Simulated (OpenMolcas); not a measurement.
**Pa³⁺ among point charges: CASSCF levels and susceptibility**

Aim: the splitting of the states of Pa³⁺ in the field of 7 point charges, its lowest levels with spin-orbit coupling and its magnetic susceptibility.

Method: state-averaged CASSCF, spin-orbit coupling by RASSI with atomic mean-field integrals. Code: OpenMolcas 26.06.

## Step 1: Starting point

| Quantity | Value |
| --- | --- |
| Species | Pa³⁺ (protactinium, Z = 91, 88 electrons) |
| Basis | ANO-RCC-VDZP [8s7p5d3f1g], 84 functions |
| Scalar Hamiltonian | DKH2, point nucleus |
| Inactive shells | 1s 2s 2p 3s 3p 3d 4s 4p 4d 4f 5s 5p 5d 6s 6p |
| Active space | 2 electrons in 7 orbitals (5f) |
| Some configurations of this space | 5f² |
| Orbitals | optimised for the highest spin of each parity, averaged over all roots |

The outer shells:

5f2
```
5f [↑ ][↑ ][  ][  ][  ][  ][  ]
```

The ion sits among 7 point charges of -0.75 e arranged as a pentagonal bipyramid (D5h), 2.32 Å from the ion, with the axial distance 2.413 Å.

The work runs as a chain of OpenMolcas steps in one folder; each step below is one input file. Labels, J, g values, rates, χT and fits are worked out afterwards by a script from the matrices that RASSI stores.

## Step 2: Basis and integrals

File a.inp:

```
&GATEWAY
Coord
1

Pa 0.0 0.0 0.0
Basis=ANO-RCC-VDZP
Group=NoSym
NoMove
AngMom=0.0 0.0 0.0
AMFI
XField
7 Angstrom 0
2.320000 0.000000 0.000000 -0.750000
0.716919 2.206451 0.000000 -0.750000
-1.876919 1.363662 0.000000 -0.750000
-1.876919 -1.363662 0.000000 -0.750000
0.716919 -2.206451 0.000000 -0.750000
0.000000 0.000000 2.412800 -0.750000
0.000000 0.000000 -2.412800 -0.750000
&SEWARD
```

On the command line:

```bash
$ OMP_NUM_THREADS=1 MOLCAS_MEM=2252 MOLCAS_PROJECT=a pymolcas a.inp > a.log
```

The log of the run:

```text
Basis set label: PA.ANO-RCC...8S7P5D3F1G.

      Electronic valence basis set:
      ------------------
      Associated Effective Charge  91.000000 au
      Associated Actual Charge     91.000000 au
      Nuclear Model: Point charge

      Shell  nPrim  nBasis  Cartesian Spherical Contaminant
         s      27       8        X
         p      24       7        X
         d      18       5                 X
         f      14       3                 X
         g       6       1                 X
                  Relativistic Douglas-Kroll-Hess integrals:
                    - DKH order of Hamiltonian: 2
                    - DKH order of Properties : 0
                  Atomic mean-field integrals
```

## Step 3: Reference wave functions, triplets, 21 roots

File a.inp:

```
&RASSCF
FileOrb=start.orb
Symmetry=1
Spin=3
nActEl=2 0 0
Inactive=43
Ras2=7
CIRoot=21 21 1
SDav=21
CIMx=300
Iter=120 100
PrWF=0.3
OrbListing=Nothing
MaxOrb=0
>>> COPY $Project.JobIph JOB001
```

On the command line:

```bash
$ OMP_NUM_THREADS=1 MOLCAS_MEM=2252 MOLCAS_PROJECT=a pymolcas a.inp > a.log
```

start.orb holds the contracted functions of the basis, ordered by shell, or the orbitals of the step before.

The log of the run (excerpt; [...] marks lines left out):

```text
[...]
      Number of active orbitals                  7
[...]
      Spin quantum number                      1.0
[...]
      Active orbitals                            7
[...]
      Number of CSFs                            21
      Number of root(s) required                21
[...]
      Convergence after 15 iterations
[...]
      Natural orbitals and occupation numbers for root  1
      sym 1:   0.016683   0.411472   0.571845  -0.000000   0.571845   0.411472   0.016683
      Natural orbitals and occupation numbers for root  2
      sym 1:   0.017134   0.378655   0.604211   0.017134   0.378655   0.604211   0.000000
      Natural orbitals and occupation numbers for root  3
      sym 1:  -0.000000   0.378654   0.604212   0.604212   0.378654   0.017134   0.017134
::    RASSCF root number  1 Total energy: -27180.05619335
::    RASSCF root number  2 Total energy: -27180.05509016
::    RASSCF root number  3 Total energy: -27180.05509015
[...]
::    RASSCF root number 18 Total energy: -27180.03023854
::    RASSCF root number 19 Total energy: -27179.96793969
::    RASSCF root number 20 Total energy: -27179.96793968
::    RASSCF root number 21 Total energy: -27179.96173642
```

## Step 4: CASSCF: singlets, 28 roots

File a.inp:

```
&RASSCF
FileOrb=start.orb
Symmetry=1
Spin=1
nActEl=2 0 0
Inactive=43
Ras2=7
CIRoot=28 28 1
SDav=28
CIMx=300
Iter=120 100
PrWF=0.3
OrbListing=Nothing
MaxOrb=0
CIOnly
>>> COPY $Project.JobIph JOB002
```

On the command line:

```bash
$ OMP_NUM_THREADS=1 MOLCAS_MEM=2252 MOLCAS_PROJECT=a pymolcas a.inp > a.log
```

The log of the run (excerpt; [...] marks lines left out):

```text
[...]
      Number of active orbitals                  7
[...]
      Spin quantum number                      0.0
[...]
      Active orbitals                            7
[...]
      Number of CSFs                            28
      Number of root(s) required                28
[...]
      Natural orbitals and occupation numbers for root  1
      sym 1:   0.413480   0.688091   0.018482   0.086687   0.018482   0.688091   0.086687
      Natural orbitals and occupation numbers for root  2
      sym 1:   0.537532   0.404458  -0.000000   0.404458   0.537532   0.058010   0.058010
      Natural orbitals and occupation numbers for root  3
      sym 1:   0.058010   0.404458   0.537532   0.000000   0.058010   0.537532   0.404458
::    RASSCF root number  1 Total energy: -27180.03236393
::    RASSCF root number  2 Total energy: -27180.03132146
::    RASSCF root number  3 Total energy: -27180.03132146
[...]
::    RASSCF root number 25 Total energy: -27179.97089721
::    RASSCF root number 26 Total energy: -27179.96097527
::    RASSCF root number 27 Total energy: -27179.96097527
::    RASSCF root number 28 Total energy: -27179.85526734
```

CIOnly: the orbitals of an earlier block are kept, and only the CI is solved.

## Step 5: State interaction with spin-orbit coupling

File a.inp:

```
&RASSI
NrOfJobIphs=2 21 28
1 2 3 4 5 6 7 8 9 10 11 12 13 14 15 16 17 18 19 20 21
1 2 3 4 5 6 7 8 9 10 11 12 13 14 15 16 17 18 19 20 21 22 23 24 25 26 27
28
IphNames
JOB001
JOB002
EJob
SpinOrbit
DIPRint=1.0
SOCoupling=1000.0
Subsets=2
Property=9
'ANGMOM' 1 'ANGMOM' 2 'ANGMOM' 3 'MLTPL  1' 1 'MLTPL  1' 2 'MLTPL  1' 3
'AMFI' 1 'AMFI' 2 'AMFI' 3
SOProperty=3
'ANGMOM' 1 'ANGMOM' 2 'ANGMOM' 3
```

The log of the run:

```text
SPIN-FREE ENERGIES:
  (Shifted by EMIN (a.u.) =     -27180.0561933537)

 SF State       Relative EMIN(au)   Rel lowest level(eV)    D:o, cm**(-1)      L_eff

     1             0.0000000000        0.0000000000              0.0000         5.0
     2             0.0011031943        0.0300194473            242.1232         5.0
     3             0.0011032020        0.0300196551            242.1248         5.0
     4             0.0035580014        0.0968181512            780.8911         4.9
     5             0.0035580014        0.0968181512            780.8911         4.9
     6             0.0055090726        0.1499095010           1209.1017         4.8
     7             0.0055090726        0.1499095010           1209.1017         4.8
     8             0.0061814251        0.1682051450           1356.6660         5.0
     9             0.0063337182        0.1723492511           1390.0905         5.0
    10             0.0087940351        0.2392978848           1930.0676         5.0
    11             0.0087940351        0.2392978848           1930.0676         5.0
    12             0.0207381643        0.5643141999           4551.5010         3.0
    13             0.0233372763        0.6350396392           5121.9401         3.0
    14             0.0233372763        0.6350396392           5121.9401         3.0
    15             0.0234929983        0.6392770507           5156.1171         3.2
    16             0.0234929983        0.6392770507           5156.1171         3.2
    22             0.0238294190        0.6484315241           5229.9529         4.0
    23             0.0248718903        0.6767986146           5458.7490         4.0
    24             0.0248718943        0.6767987221           5458.7498         4.0
    17             0.0259548090        0.7062663325           5696.4221         3.0
    18             0.0259548090        0.7062663325           5696.4221         3.0
    25             0.0262509002        0.7143233850           5761.4066         4.0
    26             0.0262509007        0.7143233982           5761.4068         4.0
    27             0.0268227766        0.7298849345           5886.9190         4.0
    28             0.0268227771        0.7298849477           5886.9191         4.0
    29             0.0288620650        0.7853767974           6334.4911         4.0
    30             0.0288620650        0.7853767974           6334.4911         4.0
    31             0.0677848029        1.8445184527          14877.0446         2.2
    32             0.0677848087        1.8445186104          14877.0459         2.2
    33             0.0702006017        1.9102556882          15407.2512         2.2
    34             0.0702006017        1.9102556882          15407.2512         2.2
    35             0.0750481109        2.0421631329          16471.1565         2.9
    36             0.0809690024        2.2032787988          17770.6420         6.0
    37             0.0809690024        2.2032787988          17770.6420         6.0
    38             0.0816940068        2.2230071720          17929.7620         5.9
    39             0.0816940068        2.2230071720          17929.7620         5.9
    40             0.0818755276        2.2279466061          17969.6012         5.9
    41             0.0818755287        2.2279466361          17969.6015         5.9
    42             0.0831052112        2.2614079998          18239.4856         5.9
    43             0.0831052244        2.2614083606          18239.4885         5.9
Eigenvalues of complex Hamiltonian:
   -----------------------------------
  (Shifted by EMIN (a.u.) =     -27180.0561933537)

 SO State       Relative EMIN(au)   Rel lowest level(eV)    D:o, cm**(-1)     J-value

     1            -0.0253121196        0.0000000000              0.0000         4.0
     2            -0.0241216978        0.0323930264            261.2674         3.9
     3            -0.0241216911        0.0323932099            261.2689         3.9
     4            -0.0215945791        0.1011594284            815.9058         3.5
     5            -0.0215945791        0.1011594285            815.9058         3.5
     6            -0.0196494824        0.1540882063           1242.8052         1.6
     7            -0.0196494824        0.1540882079           1242.8052         1.6
     8            -0.0184084219        0.1878591845           1515.1865         2.8
     9            -0.0184084218        0.1878591870           1515.1865         2.8
    10            -0.0024862621        0.6211232229           5009.6966         5.0
    11            -0.0021935995        0.6290869788           5073.9287         4.8
    12            -0.0021935929        0.6290871589           5073.9301         4.8
    13            -0.0014600013        0.6490492042           5234.9349         4.1
    14            -0.0014600013        0.6490492030           5234.9349         4.1
    15             0.0019840085        0.7427654848           5990.8077         4.0
    16             0.0019840087        0.7427654904           5990.8077         4.0
    17             0.0029437115        0.7688803342           6201.4381         1.8
    18             0.0030755435        0.7724676657           6230.3719         1.8
    19             0.0031521579        0.7745524480           6247.1868         2.0
    20             0.0037352058        0.7904179909           6375.1510         3.2
    21             0.0037352058        0.7904179890           6375.1510         3.2
    22             0.0041621148        0.8020347769           6468.8467         2.1
    23             0.0041621163        0.8020348163           6468.8471         2.1
    24             0.0048772089        0.8214934780           6625.7917         2.2
    25             0.0048772089        0.8214934766           6625.7917         2.2
    26             0.0163752936        1.1343723011           9149.3296         3.3
    27             0.0163752938        1.1343723059           9149.3297         3.3
    28             0.0166590268        1.1420930755           9211.6019         4.0
    29             0.0169278271        1.1494075026           9270.5967         3.7
    30             0.0169278298        1.1494075783           9270.5973         3.7
    31             0.0172922624        1.1593242922           9350.5810         2.4
    32             0.0172922625        1.1593242972           9350.5811         2.4
    33             0.0176167792        1.1681548449           9421.8042         5.9
    34             0.0176247265        1.1683711030           9423.5485         5.4
    35             0.0176247316        1.1683712408           9423.5496         5.4
    36             0.0177352720        1.1713791995           9447.8104         4.6
    37             0.0177352722        1.1713792034           9447.8104         4.6
    38             0.0191860754        1.2108575709           9766.2249         3.2
    39             0.0191860755        1.2108575730           9766.2250         3.2
    40             0.0195631911        1.2211194111           9848.9923         3.0
    41             0.0208904129        1.2572349576          10140.2838         3.8
Weights of the five most important spin-orbit-free states for each spin-orbit state.

 SO State  Total energy (au)           Spin-free states, spin, and weights
 -------------------------------------------------------------------------------------------------------
    1        -0.025312       1 1.0  0.4292    2 1.0  0.2443    3 1.0  0.2443   22 0.0  0.0796   12 1.0  0.0016
    2        -0.024122       2 1.0  0.4141    1 1.0  0.1969    4 1.0  0.1521    5 1.0  0.1521   23 0.0  0.0793
    3        -0.024122       3 1.0  0.4141    1 1.0  0.1969    5 1.0  0.1521    4 1.0  0.1521   24 0.0  0.0793
    4        -0.021595       5 1.0  0.3030    7 1.0  0.2080    6 1.0  0.2080   27 0.0  0.0683    3 1.0  0.0675
    5        -0.021595       4 1.0  0.3030    6 1.0  0.2080    7 1.0  0.2080   28 0.0  0.0683    3 1.0  0.0675
    6        -0.019649       8 1.0  0.3783    9 1.0  0.3761   11 1.0  0.1262   25 0.0  0.0918    6 1.0  0.0125
    7        -0.019649       8 1.0  0.3783    9 1.0  0.3761   10 1.0  0.1262   26 0.0  0.0918    7 1.0  0.0125
    8        -0.018408       6 1.0  0.2733   11 1.0  0.2706   10 1.0  0.2706   30 0.0  0.0828    5 1.0  0.0410
    9        -0.018408       7 1.0  0.2733   10 1.0  0.2706   11 1.0  0.2706   29 0.0  0.0828    4 1.0  0.0410
   10        -0.002486       2 1.0  0.5000    3 1.0  0.5000   19 1.0  0.0000   20 1.0  0.0000   13 1.0  0.0000
   11        -0.002194       1 1.0  0.4944    4 1.0  0.2298    5 1.0  0.2298    3 1.0  0.0131   13 1.0  0.0111
   12        -0.002194       1 1.0  0.4944    5 1.0  0.2298    4 1.0  0.2298    2 1.0  0.0131   14 1.0  0.0111
```

These steps took 14 s in all on 1 thread of Arm Neoverse V1, shared host.

Spin-free states:

```tsv
state	degeneracy	E (cm-1)	free-ion L (%)
triplet	1	0	H (100)
triplet	2	242	H (100)
triplet	2	781	H (98)
triplet	2	1209	H (91)
triplet	1	1357	H (100)
triplet	1	1390	H (100)
triplet	2	1930	H (100)
triplet	1	4552	F (99)
triplet	2	5122	F (100)
triplet	2	5156	F (91)
singlet	1	5230	G (100)
singlet	2	5459	G (100)
triplet	2	5696	F (98)
singlet	2	5761	G (98)
singlet	2	5887	G (99)
singlet	2	6334	G (99)
singlet	2	14877	D (96)
singlet	2	15407	D (96)
singlet	1	16471	D (84)
singlet	2	17771	I (99)
singlet	2	17930	I (97)
singlet	2	17970	I (98)
singlet	2	18239	I (96)
singlet	1	18584	I (84)
```

With spin-orbit coupling:

```csv
E (cm-1),Degeneracy,2S+1,J,abs mJ (%),g
0.0,1,3,3.99,0 (100),
261.3,2,3,3.98,1 (100),0.00 0.00 1.78
815.9,2,3,3.94,2 (100),0.00 0.00 3.41
1243,2,3,3.96,4 (100),0.00 0.00 6.45
1515,2,3,3.97,3 (100),0.00 0.00 5.01
5010,1,3,4.98,0 (100),
5074,2,3,4.85,1 (100),0.00 0.00 2.06
5235,2,3,4.50,2 (100),0.00 0.00 3.90
5991,2,3,4.92,3 (100),0.00 0.00 6.13
6201,1,3,4.96,5 (100),
6230,1,3,4.96,5 (100),
6247,1,3,2.00,0 (100),
6375,2,3,4.94,4 (100),0.00 0.00 8.31
6469,2,3,2.26,1 (100),0.00 0.00 1.72
6626,2,3,2.88,2 (100),0.00 0.00 2.88
9149,2,3,4.31,3 (100),0.00 0.00 6.32
9212,1,1,4.03,0 (100),
9271,2,3,3.80,1 (100),0.00 0.00 2.67
9351,2,3,4.43,4 (100),0.00 0.00 8.76
9422,1,3,5.95,0 (100),
9424,2,3,5.49,1 (100),0.00 0.00 2.07
9448,2,3,4.97,2 (100),0.00 0.00 4.24
9766,2,3,3.65,2 (100),0.00 0.00 5.05
9849,1,3,3.00,0 (100),
```

The table of states holds 24 of 30 computed; the rest, higher up, is left out. Principal g values are given for doublets only; a zero marks a field direction without first-order Zeeman splitting.

Powder χT (cm³ K/mol): 0.02 at 2 K, 0.04 at 5 K, 0.09 at 10 K, 0.17 at 20 K, 0.43 at 50 K, 0.82 at 100 K, 1.07 at 150 K, 1.22 at 200 K, 1.32 at 250 K, 1.38 at 300 K.

Stevens parameters of the J = 4 multiplet, 1515 cm⁻¹ wide (cm⁻¹): B20 = 2.485e+01, B40 = -3.504e-01, B60 = -2.065e-03.

## Step 6: Outcome

```
                                            quantity                                value
                                              method                               CASSCF
                              spin-free ground state  triplet, 1-fold in its orbital part
first state of the same spin within the active space                  triplet at 242 cm⁻¹
                                        lowest level                               1-fold
                                          next level                           261.3 cm⁻¹
                                         χT at 300 K                       1.38 cm³ K/mol
                           effective moment at 300 K                              3.33 μB
```

In words: The spin-free ground state (triplet) comes to 100 % from free-ion H terms and keeps the highest spin of the shell. The singlets rest on orbitals optimised for another spin in at least one step, which raises them against the optimised states. This is an electrostatic model: the charges have no orbitals.
